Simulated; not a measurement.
# TaMoAu: a trial structure relaxed

Where does this trial cell of TaMoAu go when cell and atoms are let free?

Method: DFT PBE, scalar-relativistic, plane waves, PAW.

### 1 The starting structure

The structure is tetragonal, space group P4/mmm (No. 123). The conventional cell has a = 3.862 Å, b = 3.862 Å, c = 4.411 Å, α = 90.00°, β = 90.00°, γ = 90.00°. Ta (site symmetry 4/mmm) has 4 Mo at 2.73 Å as nearest neighbours. Around Mo (site symmetry 4/mmm) lie 2 Au at 2.21 Å. Au (site symmetry 4/mmm) has 2 Mo at 2.21 Å as nearest neighbours.

Coordinates:

```
CELL_PARAMETERS angstrom
3.86200 0.00000 0.00000
0.00000 3.86200 0.00000
0.00000 0.00000 4.41074
ATOMIC_POSITIONS crystal
Ta 0.50000 0.50000 0.50000
Mo 0.00000 0.00000 0.50000
Au 0.00000 0.00000 0.00000
```

A structure generator made this guess: random cell by space group and Wyckoff sites (P4/mmm, No. 123). Its size is a rough estimate.

### 2 The guess as it stands, on a coarse mesh

Contents of input.yaml:

```yaml
crystal:
  lattice:
    - [3.86200325, 0.0, 0.0]
    - [0.0, 3.86200325, 0.0]
    - [0.0, 0.0, 4.41074456]
  atoms:
    - { symbol: Ta, position: [0.5, 0.5, 0.5] }
    - { symbol: Mo, position: [0.0, 0.0, 0.5] }
    - { symbol: Au, position: [0.0, 0.0, 0.0] }
basis:
  ecutwfc: 420
kpoints:
  mp_grid: { grid: [4, 4, 4] }
hamiltonian:
  xc: pbe
scf:
  occupations: { method: gaussian, width: 0.1 }
  lower_state_search: "off"
output:
  forces: true
  stress: true
  eigenvalues: true
```

Launch:

```console
dft run input.yaml --threads 1 --pin off --max-ram 2048MiB --backend cpu --events-out ev --progress --plain --runs-dir out
```

The log of the run, shortened:

```text
Warning: RAYON_NUM_THREADS=1 ignored (pool sized by the plan → 1); use --threads N
[...]
Pseudopotentials: kind: paw
Pseudopotential: Ta, paw, valence charge 13, recommended cutoff 420 eV (normal), Ta.paw
Pseudopotential: Mo, paw, valence charge 14, recommended cutoff 420 eV (normal), Mo.paw
Pseudopotential: Au, paw, valence charge 19, recommended cutoff 420 eV (normal), Au.paw
Functional definition: PBE
[...]
Crystal: 3 atoms, lattice volume = 65.787 Å³
Basis set: ecut = 420 eV, 1303 PW (Γ), exchange–correlation on 54×54×60 points (8 copies of the dense FFT grid, shifted against one another)
Bands: 28, of which v1, the nominal top of the filled ones, is band 23 counted from 1 (22 counted from 0)
[...]
SCF iter   8: F=-28031.169027 eV  HF=-28031.169027 eV  |F-HF|=1.72e-8  |Δ(HF+E_count)|=   2.50e-8  Δρ=5.26e-6  dr2=3.12e-8  ethr=2.17e-10  ⟨swp⟩=4.0  Hψ=1596  notcnv=0
[...]
SCF converged after 8 iterations
Free energy (F): -28031.169027 eV
[...]
E sigma→0 (E₀):  -28031.157732 eV
Entropy (-TS):   -0.022589 eV (-7.530 meV/atom)
Fermi energy:    14.879322 eV
[...]
--- Forces (eV/Å), atoms counted from 1 ---
  atom   1  Ta     0.00000000     0.00000000     0.00000000
  atom   2  Mo     0.00000000     0.00000000     0.00000000
  atom   3  Au     0.00000000     0.00000000     0.00000000
[...]
--- Stress (GPa, compression-positive) ---
       -9.239469       0.000000       0.000000
        0.000000      -9.239469       0.000000
        0.000000       0.000000      68.071327
  P = ⅓ Tr σ = 16.5308 GPa (165.308 kbar)
--- Band table (eV; the first three rows and the last of 18) ---
[...]
```

It took 2.1 s on 1 thread of Arm Neoverse V2, shared host; peak memory 0.34 GiB.

The probe gives pressure 16.5 GPa, largest force 0.00 eV/Å, gap on this mesh none (metal). A cheap, loose relaxation comes first.

### 3 Rough relaxation on the coarse mesh

Edit input.yaml of step 2 so:

```diff
@@ -22 +22,6 @@
   eigenvalues: true
+relax:
+  adjacent_minimum: "off"
+  f_tol: 0.04
+  max_steps: 70
+  cell: { stress_tol: 0.4 }
```

Launch:

```console
dft run input.yaml --threads 1 --pin off --max-ram 2048MiB --backend cpu --events-out ev --progress --plain --runs-dir out
```

The log of the run:

```text
Warning: RAYON_NUM_THREADS=1 ignored (pool sized by the plan → 1); use --threads N
Engine: dft, aarch64-unknown-linux-gnu
Pseudopotentials: kind: paw
Pseudopotential: Ta, paw, valence charge 13, recommended cutoff 420 eV (normal), Ta.paw
Pseudopotential: Mo, paw, valence charge 14, recommended cutoff 420 eV (normal), Mo.paw
Pseudopotential: Au, paw, valence charge 19, recommended cutoff 420 eV (normal), Au.paw
Functional definition: PBE
  parameter kappa = 0.804
  parameter beta = 0.06672455060314922
  exchange = pbe_x(kappa = kappa, mu = beta*pi^2/3)
  correlation = pbe_c(beta = beta)
Crystal: 3 atoms, lattice volume = 65.787 Å³
Basis set: ecut = 420 eV, 1303 PW (Γ), exchange–correlation on 54×54×60 points (8 copies of the dense FFT grid, shifted against one another)
Bands: 28, of which v1, the nominal top of the filled ones, is band 23 counted from 1 (22 counted from 0)
Symmetry: 16 space group operations
Space group: P4/mmm (ITA 123), of the structure as read, at distance tolerance 4.0e-5 Å
k-points: 18 of 64
Non-local potential: Ta, projectors of the file, l = 0: 3, l = 1: 2, l = 2: 2, l = 3: 1
Non-local potential: Mo, projectors of the file, l = 0: 3, l = 1: 2, l = 2: 2, l = 3: 1
Non-local potential: Au, projectors of the file, l = 0: 3, l = 1: 2, l = 2: 2, l = 3: 1
PAW form: soft (Blöchl's): semilocal exchange-correlation on the pseudo side does not see the compensation charge
PAW one-centre angular grid: Ta, 590 points (default); XC on 64 Gauss nodes
PAW one-centre angular grid: Mo, 590 points (default); XC on 64 Gauss nodes
PAW one-centre angular grid: Au, 590 points (default); XC on 64 Gauss nodes
Initial density: superposition of atomic densities (neutral atoms: chi_scale 0, normalization atom), corrected by the library's trained network
Initial wavefunctions: pseudopotential atomic-orbital guess
Functional: x = pbe(κ = 0.804, μ = 0.2195149727645171), c = pbe(β = 0.06672455060314922)
SCF iter   1: F=—  HF=-28031.241892 eV  |F-HF|=—  |Δ(HF+E_count)|=         —  Δρ=2.11e-2  dr2=7.20e-1  ethr=1.77e-3  ⟨swp⟩=5.4  Hψ=1896  notcnv=0
preconditioner: auto → Kerker (q_TF=auto, 2.570 Å⁻¹)  [metal: Δε(μ)=0.105 eV  Ē_g=5.412 eV  σ=0.100 eV  W_gap=0.44  n_scr=18 (ndim 8)  ℏωp=21.5 eV  f_vac=0.000  D(μ)=2.32/eV (n_scr^D=18)]
SCF iter   2: F=—  HF=-28031.187736 eV  |F-HF|=—  |Δ(HF+E_count)|=   5.42e-2  Δρ=1.04e-2  dr2=1.80e-1  ethr=1.56e-3  ⟨swp⟩=1.1  Hψ=649  notcnv=0
SCF iter   3: F=—  HF=-28031.169484 eV  |F-HF|=—  |Δ(HF+E_count)|=   1.83e-2  Δρ=1.71e-3  dr2=2.48e-3  ethr=3.91e-4  ⟨swp⟩=1.9  Hψ=556  notcnv=0  defer=2
SCF iter   4: F=—  HF=-28031.169082 eV  |F-HF|=—  |Δ(HF+E_count)|=   4.02e-4  Δρ=6.83e-4  dr2=6.46e-4  ethr=5.39e-6  ⟨swp⟩=2.1  Hψ=678  notcnv=0  defer=2
SCF iter   5: F=—  HF=-28031.169032 eV  |F-HF|=—  |Δ(HF+E_count)|=   5.05e-5  Δρ=1.81e-4  dr2=3.76e-5  ethr=1.40e-6  ⟨swp⟩=1.9  Hψ=543  notcnv=0  defer=2
SCF iter   6: F=—  HF=-28031.169026 eV  |F-HF|=—  |Δ(HF+E_count)|=   5.17e-6  Δρ=3.47e-5  dr2=1.05e-6  ethr=8.17e-8  ⟨swp⟩=1.8  Hψ=559  notcnv=0  defer=6
SCF iter   7: F=—  HF=-28031.169027 eV  |F-HF|=—  |Δ(HF+E_count)|=   3.15e-7  Δρ=1.15e-5  dr2=1.52e-7  ethr=2.17e-10  ⟨swp⟩=7.0  Hψ=2042  notcnv=0
SCF iter   8: F=-28031.169027 eV  HF=-28031.169027 eV  |F-HF|=1.72e-8  |Δ(HF+E_count)|=   2.50e-8  Δρ=5.26e-6  dr2=3.12e-8  ethr=2.17e-10  ⟨swp⟩=4.0  Hψ=1596  notcnv=0
SCF 1 converged in 8 iterations: F = -28031.169027 eV  dr2 = 3.12e-8
relax step   1: F+E_penalty+E_count = -28031.16902676 eV  Δ(F+E_penalty+E_count) = +0.000e0 eV  max|allowed force component| = 1.972e-30 eV/Å  Δτ_max = 0.0000 Å  P = +16.531 GPa  Ω = 65.787 Å³  (8 SCF iters, dr2 threshold 1.00e-7 eV, accepted)
Crystal: 3 atoms, lattice volume = 67.788 Å³
Basis set: ecut = 420 eV, 1319 PW (Γ), exchange–correlation on 54×54×60 points (8 copies of the dense FFT grid, shifted against one another)
Initial density: handed on by an earlier stage of this run
Initial wavefunctions: those handed on with the density
iter 1 solved again at ethr=3.19e-4 eV; its pass at ethr=3.10e-3 eV (dr2=1.47e-1 eV) is discarded
SCF iter   1: F=—  HF=-28032.302152 eV  |F-HF|=—  |Δ(HF+E_count)|=         —  Δρ=1.17e-2  dr2=1.47e-1  ethr=3.19e-4  ⟨swp⟩=1.1  Hψ=2677  notcnv=0
preconditioner: auto → Kerker (q_TF=auto, 2.558 Å⁻¹)  [metal: Δε(μ)=0.084 eV  Ē_g=5.153 eV  σ=0.100 eV  W_gap=0.45  n_scr=18 (ndim 8)  ℏωp=21.2 eV  f_vac=0.001  D(μ)=5.01/eV (n_scr^D=56)]
SCF iter   2: F=—  HF=-28032.283374 eV  |F-HF|=—  |Δ(HF+E_count)|=   1.88e-2  Δρ=5.39e-3  dr2=3.24e-2  ethr=3.19e-4  ⟨swp⟩=1.1  Hψ=505  notcnv=0
preconditioner: auto → Resta (q_TF=auto, 2.558 Å⁻¹)  ε∞=18.3  [insulator: Δε(μ)=0.099 eV  Ē_g=5.093 eV  σ=0.100 eV  W_gap=0.52  n_scr=18 (ndim 8)  ℏωp=21.2 eV  f_vac=0.002  D(μ)=4.63/eV (n_scr^D=40)  ε∞_Penn≈18.3]
SCF iter   3: F=—  HF=-28032.278225 eV  |F-HF|=—  |Δ(HF+E_count)|=   5.15e-3  Δρ=1.01e-3  dr2=7.85e-4  ethr=7.05e-5  ⟨swp⟩=2.0  Hψ=656  notcnv=0
SCF iter   4: F=—  HF=-28032.278127 eV  |F-HF|=—  |Δ(HF+E_count)|=   9.80e-5  Δρ=1.91e-4  dr2=3.25e-5  ethr=1.71e-6  ⟨swp⟩=2.1  Hψ=883  notcnv=0
SCF iter   5: F=—  HF=-28032.278092 eV  |F-HF|=—  |Δ(HF+E_count)|=   3.54e-5  Δρ=6.73e-5  dr2=4.89e-6  ethr=7.07e-8  ⟨swp⟩=1.4  Hψ=554  notcnv=0
SCF iter   6: F=—  HF=-28032.278093 eV  |F-HF|=—  |Δ(HF+E_count)|=   1.59e-6  Δρ=2.11e-5  dr2=5.40e-7  ethr=1.06e-8  ⟨swp⟩=2.1  Hψ=633  notcnv=0
SCF iter   7: F=-28032.278093 eV  HF=-28032.278093 eV  |F-HF|=2.25e-8  |Δ(HF+E_count)|=   1.89e-7  Δρ=6.94e-6  dr2=5.64e-8  ethr=6.52e-10  ⟨swp⟩=5.5  Hψ=1899  notcnv=0
SCF 2 converged in 7 iterations: F = -28032.278093 eV  dr2 = 5.64e-8
relax step   2: F+E_penalty+E_count = -28032.27809341 eV  Δ(F+E_penalty+E_count) = -1.109e0 eV  max|allowed force component| = 8.283e-30 eV/Å  Δτ_max = 0.0000 Å  P = +5.978 GPa  Ω = 67.788 Å³  energy of the carried Pulay correction = -7.892e-4 eV  (7 SCF iters, dr2 threshold 3.00e-7 eV, accepted)
Crystal: 3 atoms, lattice volume = 64.826 Å³
Basis set: ecut = 420 eV, 1241 PW (Γ), exchange–correlation on 54×54×60 points (8 copies of the dense FFT grid, shifted against one another)
iter 1 solved again at ethr=3.35e-4 eV; its pass at ethr=3.10e-3 eV (dr2=1.54e-1 eV) is discarded
SCF iter   1: F=—  HF=-28033.182198 eV  |F-HF|=—  |Δ(HF+E_count)|=         —  Δρ=1.05e-2  dr2=1.49e-1  ethr=3.35e-4  ⟨swp⟩=1.1  Hψ=2739  notcnv=0
preconditioner: auto → LDOS  [metal: Δε(μ)=0.019 eV  Ē_g=5.000 eV  σ=0.100 eV  W_gap=0.11  n_scr=18 (ndim 8)  ℏωp=21.6 eV  f_vac=0.011  D(μ)=4.02/eV (n_scr^D=36)  β→1.0]
SCF iter   2: F=—  HF=-28033.156883 eV  |F-HF|=—  |Δ(HF+E_count)|=   2.53e-2  Δρ=5.14e-3  dr2=1.98e-2  ethr=3.25e-4  ⟨swp⟩=2.1  Hψ=731  notcnv=0
preconditioner: auto → Resta (q_TF=auto, 2.577 Å⁻¹)  ε∞=18.9  [insulator: Δε(μ)=0.138 eV  Ē_g=5.111 eV  σ=0.100 eV  W_gap=0.52  n_scr=18 (ndim 8)  ℏωp=21.6 eV  f_vac=0.008  D(μ)=4.31/eV (n_scr^D=40)  ε∞_Penn≈18.9  β→0.5]
SCF iter   3: F=—  HF=-28033.155169 eV  |F-HF|=—  |Δ(HF+E_count)|=   1.71e-3  Δρ=2.42e-3  dr2=5.04e-3  ethr=4.30e-5  ⟨swp⟩=2.4  Hψ=867  notcnv=0
SCF iter   4: F=—  HF=-28033.154660 eV  |F-HF|=—  |Δ(HF+E_count)|=   5.08e-4  Δρ=9.99e-4  dr2=7.31e-4  ethr=1.10e-5  ⟨swp⟩=1.7  Hψ=520  notcnv=0
SCF iter   5: F=—  HF=-28033.154632 eV  |F-HF|=—  |Δ(HF+E_count)|=   2.84e-5  Δρ=2.28e-4  dr2=3.69e-5  ethr=1.59e-6  ⟨swp⟩=2.0  Hψ=549  notcnv=0
SCF iter   6: F=—  HF=-28033.154565 eV  |F-HF|=—  |Δ(HF+E_count)|=   6.62e-5  Δρ=2.67e-5  dr2=3.91e-7  ethr=8.03e-8  ⟨swp⟩=2.2  Hψ=651  notcnv=0
SCF iter   7: F=-28033.154566 eV  HF=-28033.154566 eV  |F-HF|=8.29e-9  |Δ(HF+E_count)|=   2.16e-7  Δρ=5.80e-6  dr2=2.57e-8  ethr=6.52e-10  ⟨swp⟩=5.7  Hψ=1929  notcnv=0
SCF 3 converged in 7 iterations: F = -28033.154566 eV  dr2 = 2.57e-8
relax step   3: F+E_penalty+E_count = -28033.15456572 eV  Δ(F+E_penalty+E_count) = -8.765e-1 eV  max|allowed force component| = 4.454e-30 eV/Å  Δτ_max = 0.0000 Å  P = +7.066 GPa  Ω = 64.826 Å³  energy of the carried Pulay correction = -2.585e-4 eV  (7 SCF iters, dr2 threshold 3.00e-7 eV, accepted)
[... 13 lines left out ...]
relax step   4: F+E_penalty+E_count = -28033.48218003 eV  Δ(F+E_penalty+E_count) = -3.276e-1 eV  max|allowed force component| = 2.367e-30 eV/Å  Δτ_max = 0.0000 Å  P = +1.742 GPa  Ω = 66.957 Å³  energy of the carried Pulay correction = -1.104e-3 eV  (8 SCF iters, dr2 threshold 3.00e-7 eV, accepted)
[... 12 lines left out ...]
relax step   5: F+E_penalty+E_count = -28033.57364606 eV  Δ(F+E_penalty+E_count) = -9.147e-2 eV  max|allowed force component| = 6.311e-30 eV/Å  Δτ_max = 0.0000 Å  P = -0.375 GPa  Ω = 68.119 Å³  energy of the carried Pulay correction = -1.650e-3 eV  (7 SCF iters, dr2 threshold 3.00e-7 eV, accepted)
[... 11 lines left out ...]
relax step   6: F+E_penalty+E_count = -28033.57431786 eV  Δ(F+E_penalty+E_count) = -6.718e-4 eV  max|allowed force component| = 6.143e-29 eV/Å  Δτ_max = 0.0000 Å  P = +0.185 GPa  Ω = 67.808 Å³  energy of the carried Pulay correction = -1.576e-3 eV  (6 SCF iters, dr2 threshold 3.00e-7 eV, accepted)
[... 12 lines left out ...]
relax step   7: F+E_penalty+E_count = -28033.58668137 eV  Δ(F+E_penalty+E_count) = -1.236e-2 eV  max|allowed force component| = 6.166e-29 eV/Å  Δτ_max = 0.0000 Å  P = +0.490 GPa  Ω = 67.808 Å³  stress off target by 8.91e-1 GPa  SCF on the basis re-selected at this cell (its energy is not comparable with the rows above)  (7 SCF iters)
[... 11 lines left out ...]
relax step   8: F+E_penalty+E_count = -28033.58732452 eV  Δ(F+E_penalty+E_count) = -6.432e-4 eV  max|allowed force component| = 2.219e-30 eV/Å  Δτ_max = 0.0000 Å  P = +0.019 GPa  Ω = 68.121 Å³  energy of the carried Pulay correction = -8.897e-5 eV  (5 SCF iters, dr2 threshold 3.00e-7 eV, accepted)
Basis set: ecut = 420 eV, 1313 PW (Γ), exchange–correlation on 50×50×72 points (8 copies of the dense FFT grid, shifted against one another)
iter 1 solved again at ethr=7.95e-8 eV; its pass at ethr=3.10e-3 eV (dr2=3.66e-5 eV) is discarded
SCF iter   1: F=—  HF=-28033.587386 eV  |F-HF|=—  |Δ(HF+E_count)|=         —  Δρ=7.12e-5  dr2=3.13e-7  ethr=7.95e-8  ⟨swp⟩=3.2  Hψ=3129  notcnv=0
preconditioner: auto → LDOS  [metal: Δε(μ)=0.019 eV  Ē_g=4.763 eV  σ=0.100 eV  W_gap=0.11  n_scr=20 (ndim 8)  ℏωp=21.1 eV  f_vac=0.013  D(μ)=4.97/eV (n_scr^D=50)  β→1.0]
SCF iter   2: F=—  HF=-28033.587418 eV  |F-HF|=—  |Δ(HF+E_count)|=   3.25e-5  Δρ=2.01e-5  dr2=3.48e-7  ethr=6.81e-10  ⟨swp⟩=2.2  Hψ=911  notcnv=0
SCF iter   3: F=—  HF=-28033.587418 eV  |F-HF|=—  |Δ(HF+E_count)|=   6.62e-8  Δρ=4.80e-6  dr2=2.21e-8  ethr=6.81e-10  ⟨swp⟩=2.1  Hψ=728  notcnv=0
SCF iter   4: F=—  HF=-28033.587418 eV  |F-HF|=—  |Δ(HF+E_count)|=   3.91e-9  Δρ=1.42e-6  dr2=1.92e-9  ethr=4.80e-11  ⟨swp⟩=2.1  Hψ=657  notcnv=0
SCF iter   5: F=-28033.587418 eV  HF=-28033.587418 eV  |F-HF|=5.86e-10  |Δ(HF+E_count)|=  4.07e-10  Δρ=8.36e-7  dr2=7.40e-10  ethr=4.17e-12  ⟨swp⟩=4.2  Hψ=1634  notcnv=0
SCF 9 converged in 5 iterations: F = -28033.587418 eV  dr2 = 7.40e-10
relax step   9: F+E_penalty+E_count = -28033.58741805 eV  Δ(F+E_penalty+E_count) = -9.353e-5 eV  max|allowed force component| = 6.442e-30 eV/Å  Δτ_max = 0.0000 Å  P = +0.017 GPa  Ω = 68.121 Å³  stress off target by 2.18e-2 GPa  SCF on the basis re-selected at this cell (its energy is not comparable with the rows above)  (5 SCF iters)
basis re-selected at this cell: Δ(F+E_penalty+E_count) = -9.353e-5 eV, ΔP = -0.002 GPa vs the last step (what re-selecting the basis moved, of the pressure what is left beyond the Pulay correction that the steps carried, after the strain that the cell walked since its last selection, with what the two solves' SCF thresholds leave and, on support functions, any second-order correction that the steps lacked; it is no measure of the basis error at this ecutwfc). The dense FFT grid was sized anew with the basis: this SCF ran on 25×25×36 points, the steps before it on 24×24×36, so part of this shift can come from that change (see relax.cell in the input reference). This SCF's stress stands 2.18e-2 GPa from its target on what of the cell is left free (relax.cell.stress_tol is 4.00e-1 GPa) and its largest allowed force component is 6.44e-30 eV/Å (relax.f_tol is 4.00e-2 eV/Å): within both
SCF converged after 5 iterations
Free energy (F): -28033.587418 eV
Harris-Foulkes:  -28033.587418 eV  (|F-HF|=5.86e-10)
Internal energy: -28033.562569 eV  (E = F + TS)
E sigma→0 (E₀):  -28033.574993 eV
Entropy (-TS):   -0.024849 eV (-8.283 meV/atom)
Fermi energy:    13.660707 eV
--- Per-component energies (eV) ---
  E_band       = -647.667635
  E_kinetic    = 1411.047796
  E_local      = -4425.339961  (includes V_loc(G=0)·N_el)
  E_nonlocal   = 235.077377
  E_hartree    = 1727.766001
  E_xc         = -626.682318
  E_vxc        = -703.796696  (∫ρ·V_xc dr)
  E_paw        = -21305.616940  (= ΣΔE_a)
  E_vpaw       = -620.188542  (= ΣTr[D̂ρ^β])
  E_aug_tail   = 0.001608  (compensation charges beyond the density's cutoff)
  E_ewald      = -5049.816131
  E_smearing   = -0.024849  (= −TS)
  E_closure    = 0.000000  (closes the sum)
  Σ components = -28033.587418   (vs F -28033.587418, Δ=0.00e0)
--- Forces (eV/Å), atoms counted from 1 ---
  atom   1  Ta     0.00000000    -0.00000000     0.00000000
  atom   2  Mo    -0.00000000    -0.00000000     0.00000000
  atom   3  Au     0.00000000     0.00000000     0.00000000
  max |Σ_I F_I| component: 9.07e-30 eV/Å
--- Stress (GPa, compression-positive) ---
        0.021773       0.000000       0.000000
        0.000000       0.021773       0.000000
        0.000000       0.000000       0.007061
  P = ⅓ Tr σ = 0.0169 GPa (0.169 kbar)
--- Band table (eV; the first three rows and the last of 18) ---
  k-point 0: bands = ["-90.9994", "-54.3924", "-46.5777", "-42.6341", "-42.3299", "-42.3299", "-21.6592", "-21.6592", "-21.1038", "-20.5251", "-19.9866", "-19.9866", "7.1412", "8.7409", "9.0180", "9.9939", "10.0017", "10.0017", "10.1338", "10.4527", "11.2449", "13.5416", "13.5416", "14.1652", "16.2565", "17.4835", "17.4835", "19.5426"]
  k-point 1: bands = ["-90.9994", "-54.3924", "-46.5790", "-42.6317", "-42.3299", "-42.3299", "-21.6593", "-21.6593", "-21.1064", "-20.5323", "-19.9867", "-19.9867", "7.5581", "8.7986", "9.3422", "9.8939", "10.0181", "10.2402", "10.2402", "10.3626", "11.2123", "12.9906", "13.0136", "13.0136", "16.3312", "17.4348", "17.4348", "19.6739"]
  k-point 2: bands = ["-90.9994", "-54.3924", "-46.5803", "-42.6292", "-42.3299", "-42.3299", "-21.6594", "-21.6594", "-21.1092", "-20.5394", "-19.9868", "-19.9868", "8.1508", "8.8629", "9.3715", "10.0437", "10.0494", "10.2662", "10.5747", "10.5747", "11.1784", "11.7965", "12.4278", "12.4278", "16.0774", "17.3937", "17.3937", "19.6747"]
  k-point 17: bands = ["-90.9992", "-54.3833", "-46.5819", "-42.6284", "-42.3355", "-42.3355", "-21.9474", "-21.9474", "-20.9732", "-20.6539", "-19.8027", "-19.8027", "10.0728", "10.0728", "10.2312", "10.2557", "10.5386", "10.5386", "10.5600", "11.2892", "11.5156", "13.5412", "14.4802", "14.8709", "14.9670", "16.4768", "16.9007", "16.9007"]
--- Relaxed structure (7 steps of the walk, 7 accepted, 2 SCFs on fresh bases) ---
  F+E_penalty+E_count = -28033.58741805 eV   max|allowed force component| = 6.442e-30 eV/Å   (the final SCF, on the basis selected at the relaxed cell)
  cell:  # Å, volume = 68.1211 Å³
    - [3.5910527485850268, -2.671624374724841e-33, 0.0]
    - [-2.671624374724841e-33, 3.5910527485850268, 0.0]
    - [0.0, 0.0, 5.282481701197537]
  atoms:
    - { symbol: Ta, position: [0.5, 0.5, 0.5] }
    - { symbol: Mo, position: [-1.1719139204012864e-33, 8.311446243980687e-36, 0.5] }
    - { symbol: Au, position: [-2.49343387319422e-34, -1.6622892487961376e-35, 0.0] }
```

Run time: 18 s. Hardware: 1 thread of Arm Neoverse V2, shared host; peak memory 0.36 GiB.

Relaxation path:

```
step  energy from step 1 (eV/cell)  largest force component (eV/Å)  pressure (GPa)  volume (Å³)
   1                        0.0000                          0.0000           16.53        65.79
   2                       -1.1091                          0.0000            5.98        67.79
   3                       -1.9855                          0.0000            7.07        64.83
   4                       -2.3132                          0.0000            1.74        66.96
   5                       -2.4046                          0.0000           -0.37        68.12
   6                       -2.4053                          0.0000            0.18        67.81
   7                       -2.4177                          0.0000            0.49        67.81
   8                       -2.4183                          0.0000            0.02        68.12
   9                       -2.4184                          0.0000            0.02        68.12
```

Step 1 is the start. Steps 7, 9 each repeat the geometry before them on a plane-wave basis chosen anew, so the energy can jump there without any move.

|  | before | after | change |
| --- | --- | --- | --- |
| a (Å) | 3.862 | 3.591 | -7.0 % |
| b (Å) | 3.862 | 3.591 | -7.0 % |
| c (Å) | 4.411 | 5.282 | +19.8 % |
| volume (Å³/atom) | 21.93 | 22.71 | +3.5 % |
| shortest distance (Å) | 2.205 | 2.539 | +15.1 % |
| space group (0.01 Å) | P4/mmm | P4/mmm | same |

Forces and stress were held to the start's 16 operations: a distortion of lower symmetry was not tested.

### 4 Coarse relaxation, continued

The end of the coarse run is made exact in the group found at a tolerance of 0.06 Å and reduced to its primitive cell.

Edit input.yaml of step 3 so:

```diff
@@ -2,5 +2,5 @@
   lattice:
-    - [3.86200325, 0.0, 0.0]
-    - [0.0, 3.86200325, 0.0]
-    - [0.0, 0.0, 4.41074456]
+    - [3.5910527486, 0.0, 0.0]
+    - [0.0, 3.5910527486, 0.0]
+    - [0.0, 0.0, 5.2824817012]
   atoms:
@@ -12,3 +12,3 @@
 kpoints:
-  mp_grid: { grid: [4, 4, 4] }
+  mp_grid: { grid: [6, 6, 4] }
 hamiltonian:
```

Launch:

```console
dft run input.yaml --threads 1 --pin off --max-ram 2048MiB --backend cpu --events-out ev --progress --plain --runs-dir out
```

The log of the run, shortened:

```text
[...]
relax step   3: F+E_penalty+E_count = -28033.69866611 eV  Δ(F+E_penalty+E_count) = +2.376e-5 eV  max|allowed force component| = 1.670e-29 eV/Å  Δτ_max = 0.0000 Å  P = +0.196 GPa  Ω = 67.963 Å³  stress off target by 3.39e-1 GPa  SCF on the basis re-selected at this cell (its energy is not [...]
SCF converged after 3 iterations
Free energy (F): -28033.698666 eV
[...]
E sigma→0 (E₀):  -28033.687094 eV
[...]
  F+E_penalty+E_count = -28033.69866611 eV   max|allowed force component| = 1.670e-29 eV/Å   (the final SCF, on the basis selected at the relaxed cell)
  cell:  # Å, volume = 67.9625 Å³
    - [3.579369362797288, 0.0, 0.0]
    - [0.0, 3.579369362797288, 0.0]
    - [0.0, 0.0, 5.3046477341370215]
  atoms:
    - { symbol: Ta, position: [0.5, 0.5, 0.5] }
    - { symbol: Mo, position: [-1.3966496497339772e-37, 0.0, 0.5] }
    - { symbol: Au, position: [9.078222723270855e-37, 0.0, 0.0] }
```

It took 8.5 s on 1 thread of Arm Neoverse V2, shared host; peak memory 0.38 GiB.

(Part 1 of 2 ends here.)
